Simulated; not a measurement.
# TlAsF6: the cost of one run

Method: DFT PBEsol, scalar-relativistic, plane waves, PAW.

## Step 1: The structure to begin with

Symmetry: R-3, No. 148, trigonal system. The conventional cell has a = 7.441 Å, b = 7.441 Å, c = 7.448 Å, α = 90.00°, β = 90.00°, γ = 120.00°. Tl (site symmetry -3) is surrounded by 12 F at 2.95 to 3.05 Å. As (site symmetry -3) has 6 F at 1.75 Å as nearest neighbours. Around F (site symmetry 1) lie 1 As at 1.75 Å.

Coordinates:

```
Tl As F
1.0
     3.72072    2.14816    2.48272
    -3.72072    2.14816    2.48272
     0.00000   -4.29632    2.48272
Tl As F
1 1 6
Cartesian
  0.0000 0.0000 0.0000
  0.0000 0.0000 3.7241
  -0.3403 1.3780 4.7435
  1.3635 -0.3943 4.7435
  -1.3635 0.3943 2.7047
  -1.0232 -0.9837 4.7435
  1.0232 0.9837 2.7047
  0.3403 -1.3780 2.7047
```

The structure comes from the Materials Project (structure only).

## Step 2: Quick check of gap, pressure and forces

Contents of input.yaml:

```yaml
crystal:
  lattice:
    - [3.7207238988, 2.1481609445, 2.4827232757]
    - [-3.7207238988, 2.1481609445, 2.4827232757]
    - [0.0, -4.2963218891, 2.4827232757]
  atoms:
    - { symbol: Tl, position: [0.0, 0.0, 0.0] }
    - { symbol: As, position: [0.5, 0.5, 0.5] }
    - { symbol: F, position: [0.6980481, 0.78949823, 0.42303816] }
    - { symbol: F, position: [0.78949823, 0.42303816, 0.6980481] }
    - { symbol: F, position: [0.21050177, 0.57696184, 0.3019519] }
    - { symbol: F, position: [0.42303816, 0.6980481, 0.78949823] }
    - { symbol: F, position: [0.57696184, 0.3019519, 0.21050177] }
    - { symbol: F, position: [0.3019519, 0.21050177, 0.57696184] }
basis:
  ecutwfc: 420
kpoints:
  mp_grid: { grid: [6, 6, 6] }
hamiltonian:
  xc: pbesol
scf:
  occupations: { method: gaussian, width: 0.1 }
output:
  forces: true
  stress: true
  eigenvalues: true
```

On the command line:

```bash
dft run input.yaml --threads 4 --pin off --max-ram 5120MiB --backend cpu --events-out ev --progress --plain --runs-dir out
```

Q: Estimate wall time and peak memory on 4 threads of an Arm CPU, shared host.

About 4.1 s, with a peak of 0.52 GiB.
